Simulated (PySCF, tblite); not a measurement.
**C₅H₁₀BFS: geometry, infrared bands and NMR shifts**

Aim: predict the infrared bands and NMR shifts of C₅H₁₀BFS (`B[C@@H]1CSC[C@H](F)C1`).

Programs: tblite 0.8.0 and PySCF 2.14.0, with density-fitted response routines of our own. Each step states its level of theory. These are calculated values for one molecule in the gas phase, unless marked as measured. Atoms are numbered from 0 throughout.

## (1) The molecule as given

18 atoms, charge 0, multiplicity 1; geometry from: force field or distance geometry start.

Bonds of the start (Å): B0–C1 1.59, C1–C2 1.51, C2–S3 1.82, S3–C4 1.82, C4–C5 1.52, C5–F6 1.39, C5–C7 1.53, C7–C1 1.51, B0–H8 1.19, B0–H9 1.17, C1–H10 1.11, C2–H11 1.10, C2–H12 1.09, C4–H13 1.12, C4–H14 1.12, C5–H15 1.09, C7–H16 1.12, C7–H17 1.10.

## (2) Geometry optimisation with GFN2-xTB

Job settings and geometry (Å):

```
{"job": {"kind": "relax", "xc": "GFN2-xTB", "basis": "xTB"}, "charge": 0, "multiplicity": 1}
B      2.446500    -0.272800    -0.469100
C      0.911000     0.067700    -0.704500
C      0.580400     1.503600    -0.385400
S     -1.164600     1.746200    -0.857800
C     -2.076000     0.314000    -0.196900
C     -1.295200    -0.963100    -0.469600
F     -1.895300    -2.009200     0.212600
C      0.056400    -0.761200     0.220200
H      2.721200    -1.363900    -0.080500
H      3.297500     0.348400    -0.983900
H      0.601800    -0.109300    -1.752400
H      0.647200     1.634700     0.704500
H      1.223000     2.230600    -0.883600
H     -3.084300     0.218100    -0.666100
H     -2.191700     0.443200     0.905500
H     -1.168300    -1.166100    -1.528600
H     -0.136600    -0.140700     1.129100
H      0.518100    -1.713800     0.530200
```

Started as:

```console
$ OMP_NUM_THREADS=1 python probes_run.py task.json out
```

The driver reads the jobs from task.json and runs them one after another.

Log:

```text
step      E/eV     max force
  0    -679.90983    1.874
  1    -680.06970    1.066
  2    -680.18750    0.687
  3    -680.25312    0.552
  4    -680.31262    0.505
  5    -680.34459    0.447
  6    -680.37911    0.580
  7    -680.40978    0.569
  8    -680.43972    0.434
  9    -680.46658    0.363
 10    -680.48778    0.366
 11    -680.50378    0.287
 12    -680.51787    0.248
 13    -680.53078    0.242
 14    -680.54222    0.238
 15    -680.55247    0.220
 16    -680.56121    0.256
 17    -680.56787    0.200
 18    -680.57243    0.131
 19    -680.57602    0.145
 20    -680.58016    0.149
 21    -680.58569    0.213
 22    -680.59228    0.202
 23    -680.59886    0.258
 24    -680.60496    0.289
 25    -680.61109    0.235
 26    -680.61675    0.174
 27    -680.62115    0.147
 28    -680.62480    0.185
 29    -680.62875    0.198
 30    -680.63306    0.143
 31    -680.63687    0.153
 32    -680.63928    0.097
 33    -680.64075    0.107
 34    -680.64197    0.081
 35    -680.64303    0.094
 36    -680.64393    0.072
 37    -680.64475    0.066
 38    -680.64561    0.070
 39    -680.64646    0.073
 40    -680.64719    0.066
 41    -680.64780    0.065
 42    -680.64841    0.070
 43    -680.64913    0.071
 44    -680.64992    0.081
 45    -680.65062    0.060
 46    -680.65111    0.051
 47    -680.65145    0.050
 48    -680.65176    0.044
 49    -680.65213    0.049
 50    -680.65254    0.047
 51    -680.65291    0.047
 52    -680.65322    0.036
 53    -680.65348    0.045
 54    -680.65372    0.038
 55    -680.65391    0.033
 56    -680.65406    0.028
 57    -680.65421    0.039
 58    -680.65437    0.045
 59    -680.65452    0.036
 60    -680.65463    0.027
 61    -680.65472    0.022
 62    -680.65480    0.034
 63    -680.65490    0.032
 64    -680.65500    0.023
 65    -680.65508    0.026
 66    -680.65515    0.027
 67    -680.65525    0.036
 68    -680.65536    0.031
 69    -680.65544    0.016
 70    -680.65549    0.015
 71    -680.65553    0.015
 72    -680.65557    0.017
 73    -680.65561    0.012
 74    -680.65563    0.010
```

Relaxation path: (not every step is listed)

| step | energy from step 0 (eV) | largest force (eV/Å) |
| --- | --- | --- |
| 0 | 0.0000 | 1.8737 |
| 1 | -0.1599 | 1.0657 |
| 2 | -0.2777 | 0.6871 |
| 3 | -0.3433 | 0.5520 |
| 4 | -0.4028 | 0.5046 |
| 5 | -0.4348 | 0.4467 |
| 6 | -0.4693 | 0.5796 |
| 7 | -0.4999 | 0.5692 |
| 8 | -0.5299 | 0.4344 |
| 14 | -0.6324 | 0.2382 |
| 20 | -0.6703 | 0.1488 |
| 26 | -0.7069 | 0.1737 |
| 32 | -0.7294 | 0.0967 |
| 38 | -0.7358 | 0.0704 |
| 44 | -0.7401 | 0.0814 |
| 50 | -0.7427 | 0.0474 |
| 56 | -0.7442 | 0.0279 |
| 62 | -0.7450 | 0.0335 |
| 68 | -0.7455 | 0.0307 |
| 69 | -0.7456 | 0.0162 |
| 70 | -0.7457 | 0.0154 |
| 71 | -0.7457 | 0.0149 |
| 72 | -0.7457 | 0.0172 |
| 73 | -0.7458 | 0.0119 |
| 74 | -0.7458 | 0.0100 |

Close pairs (by a distance rule), those that changed most:

| bond | before (Å) | after (Å) | change (Å) |
| --- | --- | --- | --- |
| C1–C7 | 1.507 | 1.536 | +0.029 |
| C4–H13 | 1.116 | 1.089 | -0.027 |
| C4–H14 | 1.116 | 1.092 | -0.024 |
| C7–H16 | 1.117 | 1.093 | -0.024 |
| B0–H8 | 1.190 | 1.167 | -0.024 |
| C1–C2 | 1.508 | 1.527 | +0.019 |
| B0–C1 | 1.590 | 1.576 | -0.014 |
| C5–H15 | 1.086 | 1.098 | +0.013 |

The end geometry stands in the next job.

## (3) Harmonic vibrations with GFN2-xTB

Job settings and geometry (Å):

```
{"job": {"kind": "ir", "xc": "GFN2-xTB", "basis": "xTB"}, "charge": 0, "multiplicity": 1}
B      2.517519    -0.174735    -0.374813
C      0.975612     0.005873    -0.648667
C      0.476776     1.441686    -0.502601
S     -1.199509     1.667903    -1.186303
C     -2.029041     0.434659    -0.147640
C     -1.375825    -0.922320    -0.351112
F     -2.101522    -1.868569     0.356839
C      0.070878    -0.959192     0.132169
H      2.932105    -1.223563    -0.075681
H      3.244711     0.726985    -0.514556
H      0.881805    -0.255856    -1.716244
H      0.447718     1.743060     0.545550
H      1.105265     2.137499    -1.054619
H     -3.073916     0.410777    -0.454412
H     -1.963953     0.745468     0.896723
H     -1.444711    -1.219230    -1.406326
H      0.087739    -0.703206     1.194653
H      0.439590    -1.980922     0.030623
```

Log:

```text
mode    cm-1     km/mol
  1     123.6      1.21
  2     130.0      1.28
  3     153.9      0.76
  4     192.3      6.07
  5     257.4      7.80
  6     320.3      2.55
  7     340.4      3.17
  8     348.5      3.14
  9     392.9      3.86
 10     458.3      4.69
 11     477.2      6.37
 12     712.3      6.48
 13     772.3      5.76
 14     782.6     40.80
 15     815.4      2.19
 16     839.1      7.61
 17     853.4      9.70
 18     871.9    133.62
 19     912.1      7.21
 20     973.8      4.55
 21    1005.3     80.73
 22    1048.3      4.71
 23    1063.4     10.90
 24    1111.4     18.03
 25    1123.1      1.29
 26    1148.4     12.56
 27    1187.2     11.51
 28    1200.2     68.76
 29    1212.4      2.04
 30    1226.3      1.41
 31    1238.1     26.08
 32    1278.5     20.92
 33    1285.4     10.15
 34    1312.3     10.74
 35    1337.5      4.16
 36    1439.8      0.57
 37    1443.2      3.07
 38    1486.7      3.22
 39    2662.1     86.14
 40    2702.4    105.97
 41    2851.9     17.73
 42    2905.2     28.28
 43    2967.4     16.73
 44    2968.0      0.77
 45    2976.6     52.15
 46    2999.8     24.14
 47    3013.1      7.33
 48    3019.7     11.59
```

Which atoms move in the most intense modes:

| cm⁻¹ | km/mol | atoms |
| --- | --- | --- |
| 783 | 40.8 | H9 20 %, B0 18 %, H8 13 %, C2 11 % |
| 872 | 133.6 | B0 23 %, H9 17 %, C1 15 %, H8 15 % |
| 1005 | 80.7 | C5 50 %, F6 25 % |
| 1200 | 68.8 | H9 30 %, H8 27 %, B0 20 % |
| 2662 | 86.1 | H8 49 %, H9 47 % |
| 2702 | 106.0 | H9 45 %, H8 43 %, B0 12 % |
| 2905 | 28.3 | H15 92 % |
| 2977 | 52.1 | H16 79 % |

## (4) Shielding tensors: PBE0/pcSseg-1

Settings changed since step 3:

```diff
@@ -1,2 +1,2 @@
-{"job": {"kind": "ir", "xc": "GFN2-xTB", "basis": "xTB"}, "charge": 0, "multiplicity": 1}
+{"job": {"kind": "nmr", "xc": "PBE0", "basis": "pcSseg-1"}, "charge": 0, "multiplicity": 1}
 B      2.517519    -0.174735    -0.374813
```

Method: GIAO PBE0/pcSseg-1 NMR shielding, non-relativistic, gas phase.

Log:

```text
coarse grid: 15432 points
cycle   1  E = -718.7417692197  dE =  8.486e-01  |g| = 5.006e-01  |ddm| = 3.753e+00
cycle   2  E = -718.7252098141  dE =  1.656e-02  |g| = 6.453e-01  |ddm| = 9.220e-01
cycle   3  E = -718.7905856091  dE = -6.538e-02  |g| = 6.601e-02  |ddm| = 5.104e-01
cycle   4  E = -718.7912964107  dE = -7.108e-04  |g| = 2.882e-02  |ddm| = 8.316e-02
cycle   5  E = -718.7914712333  dE = -1.748e-04  |g| = 7.366e-03  |ddm| = 3.217e-02
cycle   6  E = -718.7914841744  dE = -1.294e-05  |g| = 1.911e-03  |ddm| = 1.052e-02
cycle   7  E = -718.7914849181  dE = -7.438e-07  |g| = 5.239e-04  |ddm| = 2.653e-03
final grid: 144320 points
cycle   8  E = -718.8499408843  dE = -6.635e-05  |g| = 9.665e-03  |ddm| = 4.076e-02
cycle   9  E = -718.8499220842  dE =  1.880e-05  |g| = 1.344e-02  |ddm| = 2.073e-02
cycle  10  E = -718.8499636437  dE = -4.156e-05  |g| = 1.156e-03  |ddm| = 1.259e-02
cycle  11  E = -718.8499638992  dE = -2.555e-07  |g| = 2.927e-04  |ddm| = 1.406e-03
cycle  12  E = -718.8499639121  dE = -1.293e-08  |g| = 1.036e-04  |ddm| = 3.642e-04
cycle  13  E = -718.8499639144  dE = -2.269e-09  |g| = 1.805e-05  |ddm| = 1.321e-04
cycle  14  E = -718.8499639145  dE = -6.685e-11  |g| = 5.969e-06  |ddm| = 2.331e-05
converged SCF energy = -718.8499639145

GIAO shielding tensors (ppm)
atom      isotropic    diamagn.    paramagn.     s11        s22        s33       span
  0 B        8.450     190.664    -182.214    -61.962    -30.102    117.415    179.378
  1 C      135.383     250.886    -115.503     97.603    148.359    160.188     62.586
  2 C      147.843     248.398    -100.555    138.471    148.737    156.321     17.849
  3 S      498.405    1054.738    -556.334    357.559    448.182    689.474    331.915
  4 C      147.337     250.266    -102.929    138.088    145.756    158.168     20.080
  5 C       91.513     242.698    -151.185     59.880     70.460    144.198     84.318
  6 F      355.194     471.612    -116.419    323.030    353.729    388.822     65.792
  7 C      145.753     247.461    -101.708    131.597    147.883    157.780     26.183
  8 H       23.949      29.247      -5.298     15.703     27.276     28.869     13.166
  9 H       23.921      29.355      -5.433     15.600     27.274     28.891     13.291
 10 H       30.479      31.010      -0.532     26.435     30.225     34.776      8.341
 11 H       29.271      30.506      -1.235     24.491     27.877     35.445     10.954
 12 H       28.856      30.373      -1.518     23.561     26.323     36.683     13.122
 13 H       28.841      28.797       0.043     23.775     27.108     35.638     11.863
 14 H       29.081      29.958      -0.878     24.683     28.057     34.502      9.819
 15 H       26.947      29.724      -2.777     23.378     27.981     29.482      6.105
 16 H       30.323      31.418      -1.095     27.870     28.433     34.665      6.795
 17 H       28.975      31.147      -2.172     24.517     27.038     35.369     10.852
```

It took 48 s on 1 thread of Arm Neoverse V1, shared host; peak memory 0.86 GiB.

Shifts follow as δ = σ(reference) − σ, with reference shieldings (ppm) from runs at the same level and on the same kind of geometry: ¹H TMS 31.72, ¹³C TMS 186.9, ¹⁹F CFCl3 170.9, ¹¹B BF3·OEt2 100.1, ³³S CS2 504. The references are single molecules in the gas phase, so shifts against H2O, NH3, PH3, H3PO4 or CFCl3 are not on the usual liquid scales and can be off by tens of ppm. Atoms listed in one row are averaged.

| atoms | environment | σ (ppm) | δ (ppm) | δ scaled to CDCl3 |
| --- | --- | --- | --- | --- |
| C5 | sp3 CH bonded to F | 91.5 | 95.4 | 91.2 |
| C1 | sp3 CH bonded to B | 135.4 | 51.5 | 48.4 |
| C7 | sp3 CH2 in a ring | 145.8 | 41.2 | 38.3 |
| C4 | sp3 CH2 bonded to S | 147.3 | 39.6 | 32.3 |
| C2 | sp3 CH2 bonded to S | 147.8 | 39.1 | 31.8 |
| H8, H9 | hydrogen on a boron bonded to C | 23.94 | 7.78 | – |
| H15 | hydrogen on an sp3 CH bonded to F | 26.95 | 4.77 | 4.60 |
| H13 | hydrogen on an sp3 CH2 bonded to S | 28.84 | 2.88 | 2.82 |
| H12 | hydrogen on an sp3 CH2 bonded to S | 28.86 | 2.86 | 2.80 |
| H17 | hydrogen on an sp3 CH2 in a ring | 28.97 | 2.74 | 2.69 |
| H14 | hydrogen on an sp3 CH2 bonded to S | 29.08 | 2.64 | 2.59 |
| H11 | hydrogen on an sp3 CH2 bonded to S | 29.27 | 2.45 | 2.41 |
| H16 | hydrogen on an sp3 CH2 in a ring | 30.32 | 1.39 | 1.42 |
| H10 | hydrogen on an sp3 CH bonded to B | 30.48 | 1.24 | 1.27 |
| B0 | boron bonded to C, 2 H | 8.5 | 91.6 | – |
| S3 | sulfide sulfur | 498 | 5 | – |
| F6 | fluorine on an sp3 carbon | 355.2 | -184.2 | – |

The scaled column applies a straight-line fit of computed shieldings to shifts measured in CDCl3, with any fitted terms for Cl, Br or S neighbours, and one for carbons that bear F (root-mean-square error 0.16 ppm for H, 1.9 ppm for C).

The run also stored atomic charges by several schemes (e):

| atoms | Mulliken | IAO | Hirshfeld | ESP fit |
| --- | --- | --- | --- | --- |
| B0 | 0.26 | 0.08 | 0.17 | 0.31 |
| C1 | -0.49 | -0.25 | -0.09 | 0.21 |
| C2 | -0.28 | -0.33 | -0.07 | -0.49 |
| S3 | -0.01 | 0.06 | -0.01 | -0.15 |
| C4 | -0.31 | -0.36 | -0.09 | -0.48 |
| C5 | 0.20 | 0.18 | 0.06 | 0.41 |
| F6 | -0.34 | -0.34 | -0.12 | -0.30 |
| C7 | -0.17 | -0.27 | -0.08 | -0.38 |

Mayer bond orders: B0–C1 0.95, C1–C2 0.99, C2–S3 1.01, S3–C4 1.00, C4–C5 0.99, C5–F6 0.86, C5–C7 1.02, C7–C1 1.00.

Ring of atoms C1, C2, S3, C4, C5, C7: NICS(0) -4.6, NICS(1) -3.2, NICS(1)zz 2.7 ppm (means of both faces).

The fields below are evaluated on a grid from the run's orbitals.

Frontier orbitals at PBE0/pcSseg-1, with the share of their density that lies nearest to each atom:

| orbital | energy (eV) | lies on |
| --- | --- | --- |
| HOMO | -6.58 | S3 75 % |
| LUMO | -1.77 | B0 51 %; H8, H9 about 15 % each; H10 8 % |

ELF in a plane through or near 10 of the atoms.

Ten even steps from '0' (0.00) to '9' (1.00):
```
0000000000000000000000000000
0000000000000000000000000000
0000000000000015764100000000
0000000002420037887400000000
0000000029994148998400000000
0000000039996467887200000000
0000375005873486575235300000
0003999700444274686699930000
0007999941488621542699960000
0007999958835400473699940000
0002789257925844699423200000
0000137615658329514210000000
0000279996116328648774100000
0000499997039984256586100000
0000299993069992058873000000
0000038960059991036631000000
0000000000003630000000000000
0000000000000000000000000000
0000000000000000000000000000
0000000000000000000000000000
```
The map spans 11.8 Å across and 9.4 Å up, centred on the molecule. Atoms in the plane (x, y in Å): B0 (-2.5, -0.4), C2 (-0.6, 1.4), C4 (2.0, 0.6), C5 (1.4, -0.8), F6 (2.3, -1.7), C7 (0.0, -1.0), H8 (-2.8, -1.5), H9 (-3.3, 0.4), H13 (3.0, 0.7), H17 (-0.3, -2.0).

log10 of the density (e/Å³) in the same plane.

Ten even steps from ' ' (-4.0) to '@' (1.8):
```
                              ......                    
                          ..::::::::::..                
                ....::::::------==----::..              
              ..::----------====++====--::..            
          ....::--==++++++++++******++==--::..          
      ....::::::==++****************++==----::..        
    ..::--------==++**##%%##**********++++==--::..      
    ..::====++++==++**##@@##**************++==--..      
  ..::--==++****++++**####**++++**##%%####**++--::      
  ..::--++**####******####**++++**######**++==--::      
  ..::--==++**##%%########********####**++==--::..      
    ..::==++****##******############****++==--..        
    ..::--++**##****++++**######**######**++--::        
    ..::--==******++==++**##********%%%%##++==::        
      ..::--==++++====++******++==**####**++--..        
      ..::::----------==++++++======++++++==::          
        ....::::::::::::------::::--------::            
              ............::..............              
                                                        
                                                        
```
The map spans 11.8 Å across and 9.4 Å up, centred on the molecule. Atoms in the plane (x, y in Å): B0 (-2.5, -0.4), C2 (-0.6, 1.4), C4 (2.0, 0.6), C5 (1.4, -0.8), F6 (2.3, -1.7), C7 (0.0, -1.0), H8 (-2.8, -1.5), H9 (-3.3, 0.4), H13 (3.0, 0.7), H17 (-0.3, -2.0).

On the surface of density 0.002 e/bohr³ the electrostatic potential runs from -1.03 V near F6 to 1.73 V near B0.

## (5) Summary of results

| quantity | value |
| --- | --- |
| strongest single infrared mode (GFN2-xTB) | 872 cm⁻¹, 134 km/mol |
| zero-point energy (GFN2-xTB) | 88.5 kcal/mol |
| ¹³C shifts against TMS (PBE0/pcSseg-1) | 95.4, 51.5, 41.2, 39.6, 39.1 ppm |
| ¹H shifts against TMS (PBE0/pcSseg-1, means over atoms taken as alike) | 7.78, 4.77, 2.88, 2.86, 2.74, 2.64, 2.45, 1.39, 1.24 ppm |
| ¹¹B shifts against BF3·OEt2 (PBE0/pcSseg-1) | 91.6 ppm |
| ³³S shifts against CS2 (PBE0/pcSseg-1) | 5 ppm |
| ¹⁹F shifts against CFCl3 (PBE0/pcSseg-1) | -184.2 ppm |
| surface potential, least and greatest | -1.03 V and 1.73 V |

In words: Relaxing lowered the energy by 0.746 eV in 74 steps; the close pair that moved most is C1–C7, from 1.507 to 1.536 Å. No mode is imaginary among the 48: a minimum at this level. The strongest single mode, at 872 cm⁻¹, has its largest shares on B0, H9, C1 and H8 (the list is cut at 4 atoms). Unscaled tight-binding wavenumbers are off by several per cent, some by more. Its intensities can rank the bands wrongly. C5 (sp3 CH bonded to F) lies farthest downfield among carbon, at 95.4 ppm; pulled downfield by the heteroatom. At PBE0/pcSseg-1: Shielding is most anisotropic at S3 (span 332 ppm, paramagnetic term -556 ppm). By nearest atom (PBE0/pcSseg-1), the HOMO sits on S3 75 % and the LUMO on B0 51 %; H8, H9 about 15 % each.
